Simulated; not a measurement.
# Ba3CoC2: from a guess to a relaxed structure, part 2 of 2

The task: take a trial cell of Ba3CoC2 to zero force and stress.

DFT PBE, scalar-relativistic, plane waves, PAW.

## (4) Coarse relaxation, continued

The end of the coarse run is made exact in the group found at a tolerance of 0.06 Å and reduced to its primitive cell.

input.yaml reads:

```yaml
crystal:
  lattice:
    - [-2.506562049, 2.506562049, 5.8166984465]
    - [2.506562049, -2.506562049, 5.8166984465]
    - [2.506562049, 2.506562049, -5.8166984465]
  atoms:
    - { symbol: Ba, position: [0.75, 0.25, 0.5] }
    - { symbol: Ba, position: [0.25, 0.75, 0.5] }
    - { symbol: Ba, position: [0.5, 0.5, 0.0] }
    - { symbol: Co, position: [0.0, 0.0, 0.0], spin: 1.95 }
    - { symbol: C, position: [0.5, 0.0, 0.5] }
    - { symbol: C, position: [0.0, 0.5, 0.5] }
basis:
  ecutwfc: 420
kpoints:
  mp_grid: { grid: [6, 6, 6] }
hamiltonian:
  xc: pbe
scf:
  occupations: { method: gaussian, width: 0.1 }
  lower_state_search: "off"
output:
  forces: true
  stress: true
  eigenvalues: true
  populations: true
magnetization:
  spin_polarized: true
relax:
  adjacent_minimum: "off"
  f_tol: 0.04
  max_steps: 70
  cell: { stress_tol: 0.4 }
```

Run with:

```console
> dft run input.yaml --threads 1 --pin off --max-ram 2560MiB --backend cpu --events-out ev --progress --plain --runs-dir out
```

The program printed (excerpt; [...] marks lines left out):

```text
[...]
relax step   2: F+E_penalty+E_count = -23469.18996940 eV  Δ(F+E_penalty+E_count) = +3.274e-10 eV  max|allowed force component| = 1.879e-17 eV/Å  Δτ_max = 0.0000 Å  P = -0.187 GPa  Ω = 146.182 Å³  stress off target by 2.03e-1 GPa  SCF on the basis re-selected at this cell (its energy is [...]
SCF converged after 4 iterations
Magnetization: 2.1101 μB (28.5550 up, 26.4450 down)
[...]
    - { symbol: Co, position: [0.0, 0.0, 0.0] }
    - { symbol: C, position: [0.5, 0.0, 0.5] }
    - { symbol: C, position: [0.0, 0.5, 0.5] }
--- Löwdin populations: 6 sites ---
  site symbol       q [e]    m [muB]
     0     Ba      8.5094    -0.0114
     1     Ba      8.5094    -0.0114
     2     Ba      8.2277    -0.0058
     3     Co     16.5254     1.8742
     4      C      5.4566     0.2316
     5      C      5.4566     0.2316
  spilling = 0.042091 (of n_electrons = 55.000000)
```

Wall time 2.2 min (1 thread of Arm Neoverse N1, shared host); peak memory 0.62 GiB.

Site by site:

```
atom  moment in the atom's sphere (μB)  Löwdin electrons
 Ba1                             -0.01              8.51
 Ba2                             -0.01              8.51
 Ba3                              0.00              8.23
 Co4                              1.91             16.53
  C5                              0.16              5.46
  C6                              0.16              5.46
```

The Löwdin counts miss 2.31 of the 55 electrons, which the atomic orbitals do not span, so they are no charges.

## (5) Relaxation on the finer mesh

The end of the coarse run is made exact in the group found at a tolerance of 0.06 Å and reduced to its primitive cell.

input.yaml reads:

```yaml
crystal:
  lattice:
    - [-2.506562049, 2.506562049, 5.8166984465]
    - [2.506562049, -2.506562049, 5.8166984465]
    - [2.506562049, 2.506562049, -5.8166984465]
  atoms:
    - { symbol: Ba, position: [0.75, 0.25, 0.5] }
    - { symbol: Ba, position: [0.25, 0.75, 0.5] }
    - { symbol: Ba, position: [0.5, 0.5, 0.0] }
    - { symbol: Co, position: [0.0, 0.0, 0.0], spin: 2.11 }
    - { symbol: C, position: [0.5, 0.0, 0.5], spin: 0.18 }
    - { symbol: C, position: [0.0, 0.5, 0.5], spin: 0.18 }
basis:
  ecutwfc: 420
kpoints:
  mp_grid: { grid: [10, 10, 10] }
hamiltonian:
  xc: pbe
scf:
  occupations: { method: gaussian, width: 0.1 }
output:
  forces: true
  stress: true
  eigenvalues: true
  populations: true
magnetization:
  spin_polarized: true
relax:
  adjacent_minimum: "off"
  f_tol: 0.01
  max_steps: 80
  cell: { stress_tol: 0.05 }
```

Run with:

```console
> dft run input.yaml --threads 1 --pin off --max-ram 2560MiB --backend cpu --events-out ev --progress --plain --runs-dir out
```

The program printed:

```text
Warning: RAYON_NUM_THREADS=1 ignored (pool sized by the plan → 1); use --threads N
[... 10 set-up lines as earlier in the session ...]
Crystal: 6 atoms, lattice volume = 146.182 Å³
Basis set: ecut = 420 eV, 2887 PW (Γ), exchange–correlation on 96×96×96 points (8 copies of the dense FFT grid, shifted against one another)
Bands: 35, of which v1, the nominal top of the filled ones, is band 28 counted from 1 (27 counted from 0)
[... 1 set-up line as earlier in the session ...]
Space group: I4/mmm (ITA 139), of the structure as read, at distance tolerance 5.3e-5 Å
Magnetic group: BNS 139.531 (UNI 1191), of the structure as read, at distance tolerance 5.3e-5 Å
k-points: 102 of 1000
[... 7 set-up lines as earlier in the session ...]
Initial density: superposition of atomic densities (chi_scale 0.1, normalization cell, long waves kept (reshape's long-wave potential 0.05 eV rms))
Starting moments: Σ|m| = 2.47 μB on 3 of 6 sites
[... 2 set-up lines as earlier in the session ...]
SCF iter   1: F=—  HF=-23469.357420 eV  |F-HF|=—  |Δ(HF+E_count)|=         —  Δρ=8.92e-2 (↑6.28e-2 ↓8.92e-2)  dr2=3.73e1  dr2_m=3.27e-1  M=2.006 μB ∫|m|=2.984 μB  β_m=0.30  ethr=3.10e-3  ⟨swp⟩=8.3  Hψ=37966  notcnv=0  defer=2
Mixer restart at iter 1: flushing history
preconditioner: auto → Kerker (q_TF=auto, 2.318 Å⁻¹)  [metal: Δε(μ)=0.003 eV  Ē_g=8.757 eV  σ=0.100 eV  W_gap=0.02  n_scr=32 (ndim 8)  ℏωp=19.7 eV  f_vac=0.000  D(μ)=7.34/eV (n_scr^D=76)]
spin=Collinear: Kerker preconditioning applied to the charge; magnetization (m = ρ↑ − ρ↓) channel mixes plain (no charge-response kernel on spin).
SCF iter   2: F=—  HF=-23467.660094 eV  |F-HF|=—  |Δ(HF+E_count)|=    1.70e0  Δρ=2.84e-2 (↑2.84e-2 ↓1.30e-2)  dr2=2.78e0  dr2_m=2.61e-1  M=2.186 μB ∫|m|=2.768 μB  β_m=0.30  ethr=3.10e-3  ⟨swp⟩=3.6  Hψ=19047  notcnv=0  defer=245
SCF iter   3: F=—  HF=-23467.787821 eV  |F-HF|=—  |Δ(HF+E_count)|=   1.28e-1  Δρ=1.60e-2 (↑1.60e-2 ↓1.04e-2)  dr2=1.42e0  dr2_m=1.06e-1  M=2.204 μB ∫|m|=2.811 μB  β_m=0.49  ethr=3.10e-3  ⟨swp⟩=2.1  Hψ=14263  notcnv=0  defer=253
SCF iter   4: F=—  HF=-23468.742318 eV  |F-HF|=—  |Δ(HF+E_count)|=   9.54e-1  Δρ=1.47e-2 (↑8.53e-3 ↓1.47e-2)  dr2=6.32e-1  dr2_m=3.31e-2  M=2.178 μB ∫|m|=2.763 μB  β_m=0.74  ethr=2.59e-3  ⟨swp⟩=2.4  Hψ=11724  notcnv=0  defer=257
SCF iter   5: F=—  HF=-23469.041232 eV  |F-HF|=—  |Δ(HF+E_count)|=   2.99e-1  Δρ=1.03e-2 (↑4.90e-3 ↓1.03e-2)  dr2=3.07e-1  dr2_m=1.60e-2  M=2.114 μB ∫|m|=2.706 μB  β_m=0.87  ethr=1.15e-3  ⟨swp⟩=2.2  Hψ=11207  notcnv=0  defer=256
SCF iter   6: F=—  HF=-23469.148546 eV  |F-HF|=—  |Δ(HF+E_count)|=   1.07e-1  Δρ=3.86e-3 (↑1.66e-3 ↓3.86e-3)  dr2=4.32e-2  dr2_m=3.97e-3  M=2.082 μB ∫|m|=2.694 μB  β_m=0.94  ethr=5.58e-4  ⟨swp⟩=2.1  Hψ=11239  notcnv=0  defer=253
SCF iter   7: F=—  HF=-23469.161247 eV  |F-HF|=—  |Δ(HF+E_count)|=         —  Δρ=1.32e-3 (↑1.32e-3 ↓1.22e-3)  dr2=6.21e-3  dr2_m=9.82e-5  M=2.107 μB ∫|m|=2.718 μB  β_m=0.94  ethr=7.86e-5  ⟨swp⟩=2.1  Hψ=14390  notcnv=0  defer=251
Mixer restart at iter 7: flushing history
SCF iter   8: F=—  HF=-23469.163131 eV  |F-HF|=—  |Δ(HF+E_count)|=   1.88e-3  Δρ=3.59e-3 (↑2.52e-3 ↓3.59e-3)  dr2=3.42e-2  dr2_m=4.98e-4  M=2.126 μB ∫|m|=2.711 μB  β_m=0.55  ethr=1.13e-5  ⟨swp⟩=2.8  Hψ=14521  notcnv=0  defer=247  recentre
SCF iter   9: F=—  HF=-23469.160987 eV  |F-HF|=—  |Δ(HF+E_count)|=   2.14e-3  Δρ=3.59e-4 (↑3.59e-4 ↓2.40e-4)  dr2=3.10e-4  dr2_m=7.84e-5  M=2.125 μB ∫|m|=2.723 μB  β_m=0.67  ethr=1.13e-5  ⟨swp⟩=2.3  Hψ=13726  notcnv=0  defer=247
SCF iter  10: F=—  HF=-23469.161495 eV  |F-HF|=—  |Δ(HF+E_count)|=   5.08e-4  Δρ=2.58e-4 (↑1.74e-4 ↓2.58e-4)  dr2=1.05e-4  dr2_m=3.96e-5  M=2.163 μB ∫|m|=2.743 μB  β_m=0.83  ethr=5.64e-7  ⟨swp⟩=2.4  Hψ=14446  notcnv=0  defer=246
SCF iter  11: F=—  HF=-23469.161936 eV  |F-HF|=—  |Δ(HF+E_count)|=   4.42e-4  Δρ=3.69e-4 (↑1.71e-4 ↓3.69e-4)  dr2=2.07e-4  dr2_m=4.97e-5  M=2.203 μB ∫|m|=2.770 μB  β_m=0.92  ethr=1.90e-7  ⟨swp⟩=2.5  Hψ=13171  notcnv=0  defer=249
SCF iter  12: F=—  HF=-23469.162177 eV  |F-HF|=—  |Δ(HF+E_count)|=   2.40e-4  Δρ=1.54e-4 (↑1.54e-4 ↓1.33e-4)  dr2=1.32e-5  dr2_m=2.42e-5  M=2.223 μB ∫|m|=2.782 μB  β_m=0.70  ethr=1.90e-7  ⟨swp⟩=2.0  Hψ=11986  notcnv=0  defer=249
SCF iter  13: F=—  HF=-23469.162590 eV  |F-HF|=—  |Δ(HF+E_count)|=   4.13e-4  Δρ=1.65e-4 (↑1.14e-4 ↓1.65e-4)  dr2=2.10e-5  dr2_m=2.14e-5  M=2.262 μB ∫|m|=2.807 μB  β_m=0.33  ethr=2.40e-8  ⟨swp⟩=3.0  Hψ=16334  notcnv=0  defer=250
SCF iter  14: F=—  HF=-23469.162960 eV  |F-HF|=—  |Δ(HF+E_count)|=   3.70e-4  Δρ=1.05e-4 (↑8.32e-5 ↓1.05e-4)  dr2=9.86e-6  dr2_m=1.01e-5  M=2.305 μB ∫|m|=2.836 μB  β_m=0.71  ethr=2.40e-8  ⟨swp⟩=3.0  Hψ=13272  notcnv=0  defer=251
SCF iter  15: F=—  HF=-23469.163209 eV  |F-HF|=—  |Δ(HF+E_count)|=   2.49e-4  Δρ=4.51e-5 (↑3.95e-5 ↓4.51e-5)  dr2=3.30e-6  dr2_m=2.05e-6  M=2.394 μB ∫|m|=2.902 μB  β_m=0.89  ethr=1.79e-8  ⟨swp⟩=3.7  Hψ=18201  notcnv=0  defer=252
SCF iter  16: F=—  HF=-23469.163247 eV  |F-HF|=—  |Δ(HF+E_count)|=   3.81e-5  Δρ=1.05e-5 (↑8.59e-6 ↓1.05e-5)  dr2=6.77e-7  dr2_m=2.45e-8  M=2.374 μB ∫|m|=2.886 μB  β_m=0.94  ethr=6.00e-9  ⟨swp⟩=3.0  Hψ=14362  notcnv=0  defer=252
SCF iter  17: F=—  HF=-23469.163242 eV  |F-HF|=—  |Δ(HF+E_count)|=   5.12e-6  Δρ=1.60e-5 (↑1.25e-5 ↓1.60e-5)  dr2=2.14e-7  dr2_m=2.47e-7  M=2.381 μB ∫|m|=2.891 μB  β_m=0.97  ethr=1.23e-9  ⟨swp⟩=2.9  Hψ=13485  notcnv=0  defer=252
SCF iter  18: F=—  HF=-23469.163247 eV  |F-HF|=—  |Δ(HF+E_count)|=   5.28e-6  Δρ=1.51e-6 (↑8.07e-7 ↓1.51e-6)  dr2=4.75e-9  dr2_m=4.13e-10  M=2.372 μB ∫|m|=2.885 μB  β_m=0.99  ethr=3.89e-10  ⟨swp⟩=3.5  Hψ=17597  notcnv=0  defer=252
SCF iter  19: F=-23469.163247 eV  HF=-23469.163247 eV  |F-HF|=2.25e-8  |Δ(HF+E_count)|=  4.40e-10  Δρ=3.96e-6 (↑5.22e-7 ↓3.96e-6)  dr2=2.67e-8  dr2_m=4.94e-9  M=2.373 μB ∫|m|=2.885 μB  ethr=8.63e-12  ⟨swp⟩=10.0  Hψ=34856  notcnv=0
the search or the solves at the SCF's close seem to have found levels that the self-consistency loop had missed (the run counts 1). By its estimate they hold under 1e-12 electrons; where the run keeps them, the occupations were computed again with them
SCF 1 converged in 19 iterations: F = -23469.163247 eV  dr2 = 2.67e-8
relax step   1: F+E_penalty+E_count = -23469.16324716 eV  Δ(F+E_penalty+E_count) = +0.000e0 eV  max|allowed force component| = 1.272e-17 eV/Å  Δτ_max = 0.0000 Å  P = -0.117 GPa  Ω = 146.182 Å³  (19 SCF iters, dr2 threshold 1.00e-7 eV, accepted)
[... 18 lines left out ...]
relax step   2: F+E_penalty+E_count = -23469.16442609 eV  Δ(F+E_penalty+E_count) = -1.179e-3 eV  max|allowed force component| = 5.204e-18 eV/Å  Δτ_max = 0.0000 Å  P = -0.077 GPa  Ω = 145.820 Å³  energy of the carried Pulay correction = +1.484e-4 eV  (9 SCF iters, dr2 threshold 1.63e-7 eV, accepted)
[... 16 lines left out ...]
relax step   3: F+E_penalty+E_count = -23469.16485941 eV  Δ(F+E_penalty+E_count) = -4.333e-4 eV  max|allowed force component| = 1.041e-17 eV/Å  Δτ_max = 0.0000 Å  P = +0.068 GPa  Ω = 145.167 Å³  energy of the carried Pulay correction = +4.642e-4 eV  (10 SCF iters, dr2 threshold 3.35e-8 eV, accepted)
[... 14 lines left out ...]
relax step   4: F+E_penalty+E_count = -23469.16477372 eV  Δ(F+E_penalty+E_count) = +8.570e-5 eV  max|allowed force component| = 9.252e-18 eV/Å  Δτ_max = 0.0000 Å  P = -0.007 GPa  Ω = 145.440 Å³  energy of the carried Pulay correction = +3.220e-4 eV  (8 SCF iters, dr2 threshold 2.47e-8 eV, accepted)
[... 15 lines left out ...]
relax step   5: F+E_penalty+E_count = -23469.16446270 eV  Δ(F+E_penalty+E_count) = +3.110e-4 eV  max|allowed force component| = 1.561e-17 eV/Å  Δτ_max = 0.0000 Å  P = -0.010 GPa  Ω = 145.440 Å³  stress off target by 2.12e-2 GPa  SCF on the basis re-selected at this cell (its energy is not comparable with the rows above)  (10 SCF iters)
basis re-selected at this cell: Δ(F+E_penalty+E_count) = +3.110e-4 eV, ΔP = -0.003 GPa vs the last step (what re-selecting the basis moved, of the pressure what is left beyond the Pulay correction that the steps carried, after the strain that the cell walked since its last selection, with what the two solves' SCF thresholds leave and, on support functions, any second-order correction that the steps lacked; it is no measure of the basis error at this ecutwfc). This SCF's stress stands 2.12e-2 GPa from its target on what of the cell is left free (relax.cell.stress_tol is 5.00e-2 GPa) and its largest allowed force component is 1.56e-17 eV/Å (relax.f_tol is 1.00e-2 eV/Å): within both
SCF converged after 10 iterations
Magnetization: 2.3627 μB (28.6814 up, 26.3186 down)
Absolute magnetization: 2.8797 μB (∫|ρ↑−ρ↓|, with the PAW one-centre terms)
Spin contamination: 0.2483 ħ² per cell (⟨S²⟩ above its minimum at these occupations)
Per-site moments (μB) at R_I (Å): [(0.028526785883184098, 1.203807709086539), (0.02852678588318402, 1.2038077090865384), (0.009971562234821096, 1.0295673756878585), (1.8470683819011007, 1.0295673756878583), (0.1412163459210939, 1.0295673756878583), (0.14121634592109403, 1.0295673756878583)]
Free energy (F): -23469.164463 eV
Harris-Foulkes:  -23469.164463 eV  (|F-HF|=1.82e-11)
Internal energy: -23469.144865 eV  (E = F + TS)
E sigma→0 (E₀):  -23469.154664 eV
Entropy (-TS):   -0.019598 eV (-3.266 meV/atom)
Fermi energy:    10.123919 eV
--- Per-component energies (eV) ---
  E_band       = -446.319452
  E_kinetic    = 1120.483575
  E_local      = -5476.899899  (includes V_loc(G=0)·N_el)
  E_nonlocal   = 689.608771
  E_hartree    = 2278.051454
  E_xc         = -754.495689
  E_vxc        = -725.117208  (∫ρ·V_xc dr)
  E_paw        = -17392.223793  (= ΣΔE_a)
  E_vpaw       = -610.497397  (= ΣTr[D̂ρ^β])
  E_aug_tail   = 0.000116  (compensation charges beyond the density's cutoff)
  E_ewald      = -3933.669400
  E_smearing   = -0.019598  (= −TS)
  E_closure    = 0.000000  (closes the sum)
  Σ components = -23469.164463   (vs F -23469.164463, Δ=0.00e0)
--- Forces (eV/Å), atoms counted from 1 ---
  atom   1  Ba     0.00000000    -0.00000000     0.00000000
  atom   2  Ba    -0.00000000    -0.00000000    -0.00000000
  atom   3  Ba     0.00000000    -0.00000000    -0.00000000
  atom   4  Co     0.00000000     0.00000000     0.00000000
  atom   5  C      0.00000000     0.00000000     0.00000000
  atom   6  C      0.00000000    -0.00000000    -0.00000000
  max |Σ_I F_I| component: 3.12e-17 eV/Å
--- Stress (GPa, compression-positive) ---
       -0.004102      -0.000000      -0.000000
       -0.000000      -0.004102       0.000000
       -0.000000      -0.000000      -0.021249
  P = ⅓ Tr σ = -0.0098 GPa (-0.098 kbar)
--- Band table (eV; the first three rows and the last of 204) ---
  k-point 0 ↑: bands = ["-85.7772", "-49.1194", "-49.1194", "-48.8971", "-18.3063", "-17.8851", "-16.4779", "-4.2316", "-4.2316", "-3.7592", "-3.1297", "-2.8314", "-2.8314", "-2.2372", "-2.2372", "-1.8051", "0.6577", "1.4800", "7.7760", "8.0635", "8.0663", "8.0663", "8.1773", "8.5487", "8.7486", "8.7884", "8.8351", "8.8351", "9.8437", "10.2499", "11.5409", "11.5409", "12.1280", "12.7191", "12.7191"]
[... 3 lines left out ...]
--- Relaxed structure (4 steps of the walk, 4 accepted, 1 SCFs on fresh bases) ---
  F+E_penalty+E_count = -23469.16446270 eV   max|allowed force component| = 1.561e-17 eV/Å   (the final SCF, on the basis selected at the relaxed cell)
  cell:  # Å, volume = 145.4403 Å³
    - [-2.4959209107584446, 2.4959209107584446, 5.836643437995339]
    - [2.4959209107584446, -2.4959209107584446, 5.836643437995339]
    - [2.4959209107584446, 2.4959209107584446, -5.836643437995339]
  atoms:
    - { symbol: Ba, position: [0.75, 0.24999999999999994, 0.49999999999999994] }
    - { symbol: Ba, position: [0.24999999999999994, 0.75, 0.49999999999999994] }
    - { symbol: Ba, position: [0.5, 0.5, -3.008208690782246e-35] }
    - { symbol: Co, position: [-3.7326102817453823e-35, 1.1470042378402814e-34, 7.047632876754423e-35] }
    - { symbol: C, position: [0.49999999999999994, 5.006997465124329e-35, 0.49999999999999994] }
    - { symbol: C, position: [-3.9179457505250704e-35, 0.49999999999999994, 0.49999999999999994] }
--- Löwdin populations: 6 sites ---
  site symbol       q [e]    m [muB]
     0     Ba      8.5058     0.0335
     1     Ba      8.5058     0.0335
     2     Ba      8.2272     0.0668
     3     Co     16.5314     1.8071
     4      C      5.4486     0.2081
     5      C      5.4486     0.2081
  spilling = 0.042410 (of n_electrons = 55.000000)
```

Wall time 14 min (1 thread of Arm Neoverse N1, shared host); peak memory 1 GiB.

Relaxation path:

```
step  E - E(step 1) (eV/cell)  largest force component (eV/Å)  pressure (GPa)  volume (Å³)
   1                   0.0000                          0.0000           -0.12       146.18
   2                  -0.0012                          0.0000           -0.08       145.82
   3                  -0.0016                          0.0000            0.07       145.17
   4                  -0.0015                          0.0000           -0.01       145.44
   5                  -0.0012                          0.0000           -0.01       145.44
```

Step 1 is the start. Step 5 repeats the geometry before it on a plane-wave basis chosen anew for that cell, so its energy need not be comparable with the rows above.

Lengths and angles in the start's conventional setting:

|  | before | after | change |
| --- | --- | --- | --- |
| a (Å) | 5.013 | 4.992 | -0.4 % |
| b (Å) | 5.013 | 4.992 | -0.4 % |
| c (Å) | 11.633 | 11.673 | +0.3 % |
| volume (Å³/atom) | 24.36 | 24.24 | -0.5 % |
| shortest distance (Å) | 2.507 | 2.496 | -0.4 % |
| space group (0.01 Å) | I4/mmm | I4/mmm | same |

Forces and stress were held to the start's 16 operations: a distortion of lower symmetry was not tested.

Site by site:

```
atom  moment in the atom's sphere (μB)  Löwdin electrons
 Ba1                              0.03              8.51
 Ba2                              0.03              8.51
 Ba3                              0.01              8.23
 Co4                              1.85             16.53
  C5                              0.14              5.45
  C6                              0.14              5.45
```

The Löwdin counts miss 2.33 of the 55 electrons, which the atomic orbitals do not span, so they are no charges.

## (6) Outcome

This closing draws on all 2 parts. Changes of volume or cell count from the first structure of part 1.

```
                              quantity                                                                       value
symmetry at the end (tolerance 0.05 Å)                                                space group I4/mmm (No. 139)
                     conventional cell  a = 4.992 Å, b = 4.992 Å, c = 11.673 Å, α = 90.00°, β = 90.00°, γ = 90.00°
                                volume                                                               24.24 Å³/atom
              energy over the elements                                                               +1.25 eV/atom
                       gap on the mesh                                                                none (metal)
                          total moment                                                                2.36 μB/cell
```

In words: The space group I4/mmm (No. 139) is kept, and the volume per atom grows by 73.3 % from the first guess. With a positive formation energy it can't be a ground state. No finished test with a distortion of lower symmetry is shown, so the end may be a saddle point. Other magnetic orders were not searched.
